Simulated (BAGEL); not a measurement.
**A workflow on ZrO (SMILES [O][Zr])**

Wanted: the energy (HF/ANO-RCC-VDZP), then a single-point energy (CASPT2(2,5)/ANO-RCC-VDZP) of ZrO. 

The results are computed with BAGEL 1.2.2.

3 further runs of the same task are left out: 1 that didn't finish, 2 set aside as unsound or not needed.

## (1) Starting point

The species is ZrO (2 atoms), meant as a singlet with charge 0. SMILES: `[O][Zr]`. The O1–Zr2 distance was set to 2.139 Å, away from the relaxed value.

Bond lengths: O1–Zr2 2.139 Å.

## (2) A single-point energy at HF/ANO-RCC-VDZP (DKH2, density fitting with AutoAux) (run 1)

File job.json:

```json
{ "bagel" : [

{
  "title" : "molecule",
  "basis" : "ano-rcc-vdzp.json",
  "df_basis" : "ano-rcc-vdzp-autoaux.json",
  "angstrom" : "true",
  "dkh" : "true",
  "geometry" : [
    { "atom" : "O", "xyz" : [       0.000000,       0.000000,      -0.427900 ] },
    { "atom" : "Zr", "xyz" : [       0.000000,       0.000000,       1.711600 ] }
  ]
},

{ "title" : "hf", "charge" : 0 },

{ "title" : "print", "file" : "orbitals.molden", "orbitals" : "true" }

]}
```

The basis set ANO-RCC-VDZP is read from a file made from the Basis Set Exchange's data (not shown).

Launch:

```bash
$ BAGEL_NUM_THREADS=1 BAGEL job.json > job.out
```

Standard output:

```text
* using 1 threads per process

  ===============================================================
  ===============================================================

  *** Geometry ***

  { "atom" : "O", "xyz" : [      0.000000,      0.000000,     -0.808614 ] },
  { "atom" : "Zr", "xyz" : [      0.000000,      0.000000,      3.234455 ] },

  Number of auxiliary basis functions:      700

  Since a DF basis is specified, we compute 2- and 3-index integrals:
    o Being stored without compression. Storage requirement is 0.018 GB

  Number of basis functions:       57
  Number of electrons      :       48

    * METHOD: MOLECULE                             0.64

  *** RHF ***

  === Nuclear Repulsion ===
    79.1477950056

      * DIIS with orbital gradients will be used.

  === RHF iteration (ano-rcc-vdzp.json) ===
      0      -3669.94265841          0.04415447           0.07
      1      -3661.87997665          0.11345161           0.07
      2      -3670.52450848          0.01795911           0.07
      3      -3670.67693960          0.00535415           0.07
      4      -3670.68681209          0.00195054           0.07
      5      -3670.68800211          0.00089838           0.07
      6      -3670.68863102          0.00025965           0.07
      7      -3670.68886970          0.00019844           0.07
      8      -3670.68907332          0.00011731           0.07
      9      -3670.68913701          0.00006680           0.07
     10      -3670.68915796          0.00004228           0.07
     11      -3670.68916424          0.00002569           0.07
     12      -3670.68916794          0.00001873           0.07
     13      -3670.68917023          0.00001197           0.07
     14      -3670.68917107          0.00001000           0.07
     15      -3670.68917227          0.00000679           0.07
     16      -3670.68917285          0.00000249           0.07
     17      -3670.68917288          0.00000143           0.07
     18      -3670.68917288          0.00000089           0.07
     19      -3670.68917288          0.00000058           0.07
     20      -3670.68917289          0.00000035           0.07
     21      -3670.68917289          0.00000025           0.07
     22      -3670.68917289          0.00000017           0.07
     23      -3670.68917289          0.00000013           0.07
     24      -3670.68917289          0.00000009           0.07
     25      -3670.68917289          0.00000004           0.07
     26      -3670.68917289          0.00000002           0.07
     27      -3670.68917289          0.00000001           0.07
     28      -3670.68917289          0.00000001           0.07
    * SCF iteration converged.

    * Permanent dipole moment:
           (    0.000000,     0.000000,    -2.985939) a.u.

    * METHOD: HF                                   2.65

    * METHOD: PRINT                                0.01

  ===============================================================
```

Wall time 3.6 s (1 thread of Arm Neoverse V1, shared host).

## (3) The energy at CASPT2(2,5)/ANO-RCC-VDZP (DKH2, density fitting with AutoAux, 5 states averaged) (run 2)

File calc.json:

```json
{ "bagel": [

{
  "title": "molecule",
  "basis": "ano-rcc-vdzp.json",
  "df_basis": "ano-rcc-vdzp-autoaux.json",
  "angstrom": true,
  "dkh": true,
  "geometry": [
    { "atom": "O", "xyz": [       0.000000,       0.000000,      -0.427900 ] },
    { "atom": "Zr", "xyz": [       0.000000,       0.000000,       1.711600 ] }
  ]
},

{ "title": "hf" },

{ "title": "casscf", "nstate": 5, "nact": 5, "nclosed": 23, "nspin": 0, "active": [20, 34, 35, 37, 38], "maxiter": 200, "natocc": true },

{ "title": "print", "file": "orbitals.molden", "orbitals": true },

{ "title": "smith", "method": "caspt2", "ms": true, "xms": true, "sssr": true, "shift": 0.2, "ncore": 15 }

]}
```

The basis set ANO-RCC-VDZP is read from a file made from the Basis Set Exchange's data (not shown).

Launch:

```bash
$ BAGEL_NUM_THREADS=1 BAGEL calc.json > calc.out
```

Standard output:

```text
* using 1 threads per process

  ===============================================================
  ===============================================================

  *** Geometry ***

  { "atom" : "O", "xyz" : [      0.000000,      0.000000,     -0.808614 ] },
  { "atom" : "Zr", "xyz" : [      0.000000,      0.000000,      3.234455 ] },

  Number of auxiliary basis functions:      700

  Since a DF basis is specified, we compute 2- and 3-index integrals:
    o Being stored without compression. Storage requirement is 0.018 GB

  Number of basis functions:       57
  Number of electrons      :       48

    * METHOD: MOLECULE                             0.64

  *** RHF ***

  === Nuclear Repulsion ===
    79.1477950056

      * DIIS with orbital gradients will be used.

  === RHF iteration (ano-rcc-vdzp.json) ===
      0      -3669.94265841          0.04415447           0.07
      1      -3661.87997665          0.11345161           0.07
      2      -3670.52450848          0.01795911           0.07
      3      -3670.67693960          0.00535415           0.07
      4      -3670.68681209          0.00195054           0.07
      5      -3670.68800211          0.00089838           0.07
      6      -3670.68863102          0.00025965           0.07
      7      -3670.68886970          0.00019844           0.07
      8      -3670.68907332          0.00011731           0.07
      9      -3670.68913701          0.00006680           0.07
[... 15 lines of this table left out ...]
     25      -3670.68917289          0.00000004           0.07
     26      -3670.68917289          0.00000002           0.07
     27      -3670.68917289          0.00000001           0.07
     28      -3670.68917289          0.00000001           0.07
    * SCF iteration converged.

    * Permanent dipole moment:
           (    0.000000,     0.000000,    -2.985939) a.u.

    * METHOD: HF                                   2.66

  ---------------------------
      CASSCF calculation
  ---------------------------

    ==== Active orbitals : =====
         Orbital 20
         Orbital 34
         Orbital 35
         Orbital 37
         Orbital 38
    ============================

    * nstate   :      5
    * nclosed  :     23
    * nact     :      5
    * nvirt    :     29
  === CASSCF iteration (ano-rcc-vdzp.json) ===

    * Using the second-order algorithm

      0  0     -3670.68923436     4.31e-02      0.05
      0  1     -3669.25421305     0.00e+00      0.05
      0  2     -3669.25421292     0.00e+00      0.05
      0  3     -3669.23619800     0.00e+00      0.05
      0  4     -3669.23619800     0.00e+00      0.05

      1  0     -3670.58844051     6.65e-03      0.49
      1  1     -3669.46582182     0.00e+00      0.49
      1  2     -3669.46582182     0.00e+00      0.49
      1  3     -3669.43639397     0.00e+00      0.49
[... 21 lines of this table left out ...]
      5  1     -3670.02745614     0.00e+00      0.39
      5  2     -3670.02745614     0.00e+00      0.39
      5  3     -3669.99922687     0.00e+00      0.39
      5  4     -3669.99922687     0.00e+00      0.39
[... 419 further lines ...]
       46    -0.53355459     0.00083019      0.02

       47    -0.53355321     0.00083009      0.02

       48    -0.53354423     0.00082995      0.02

       49    -0.53354307     0.00082993      0.02

      -------------------
      *** Convergence not reached ***

    * CASPT2 energy : state  0    -3671.2396386583
        w/o shift correction      -3671.1698177020
        reference weight              0.7412322700

    * CASPT2 energy : state  1    -3670.0275147497
        w/o shift correction      -3670.5646588471
        reference weight              0.9999789112

    * CASPT2 energy : state  2    -3670.0276000949
        w/o shift correction      -3670.5646489578
        reference weight              0.9999547660

    * CASPT2 energy : state  3    -3670.0018732154
        w/o shift correction      -3670.5332417722
        reference weight              0.9956722055

    * CASPT2 energy : state  4    -3670.0021449848
        w/o shift correction      -3670.5327379362
        reference weight              0.9949998845

    * MS-CASPT2 Heff
          -3671.2396386583       -0.0000000001        0.0000000200       -0.0000000007       -0.0000000939
             -0.0000000001    -3670.0275147497       -0.0000000005       -0.0000005973       -0.0000001103
              0.0000000200       -0.0000000005    -3670.0276000949        0.0000011462        0.0000001580
             -0.0000000007       -0.0000005973        0.0000011462    -3670.0018732154       -0.0000004712
             -0.0000000939       -0.0000001103        0.0000001580       -0.0000004712    -3670.0021449848

    * MS-CASPT2 rotation matrix
              1.0000000000       -0.0000000165        0.0000000001        0.0000000759       -0.0000000004
              0.0000000001       -0.0000055422       -0.9999999997        0.0000043870       -0.0000232868
             -0.0000000165       -0.9999999990        0.0000055412       -0.0000062868        0.0000445423
              0.0000000005        0.0000445530       -0.0000232946       -0.0017336326        0.9999984960
              0.0000000759        0.0000062096       -0.0000043467       -0.9999984972       -0.0017336330

    * XMS-CASPT2 rotation matrix
              1.0000000000       -0.0000000165        0.0000000001        0.0000000759       -0.0000000004
              0.0000000054        0.3197667365       -0.9474962970        0.0000061670       -0.0000363075
              0.0000000156        0.9474962967        0.3197667377        0.0000045539       -0.0000347571
              0.0000000042        0.0000447999       -0.0000234765       -0.0497800703        0.9987602025
              0.0000000758        0.0000040617       -0.0000032224       -0.9987602037       -0.0497800707

    * MS-CASPT2 energy : state  0    -3671.2396386583
    * MS-CASPT2 energy : state  1    -3670.0276000949
    * MS-CASPT2 energy : state  2    -3670.0275147497
    * MS-CASPT2 energy : state  3    -3670.0021449856
    * MS-CASPT2 energy : state  4    -3670.0018732145

    * METHOD: SMITH                                5.20

  ===============================================================
```

It took 12 s on 1 thread of Arm Neoverse V1, shared host.

No converged result was reached.

## (4) Outcome

```
                             quantity                      value
 run 1, HF/ANO-RCC-VDZP: total energy             -3670.68917 Eh
run 1, HF/ANO-RCC-VDZP: dipole moment                     7.59 D
  run 1, HF/ANO-RCC-VDZP: HOMO energy                   -7.81 eV
  run 1, HF/ANO-RCC-VDZP: LUMO energy                   -0.11 eV
run 1, HF/ANO-RCC-VDZP: HOMO–LUMO gap                    7.70 eV
      run 2, CASPT2(2,5)/ANO-RCC-VDZP  no result (not converged)
```

**Reading.** 1 of the 2 runs did not end normally.
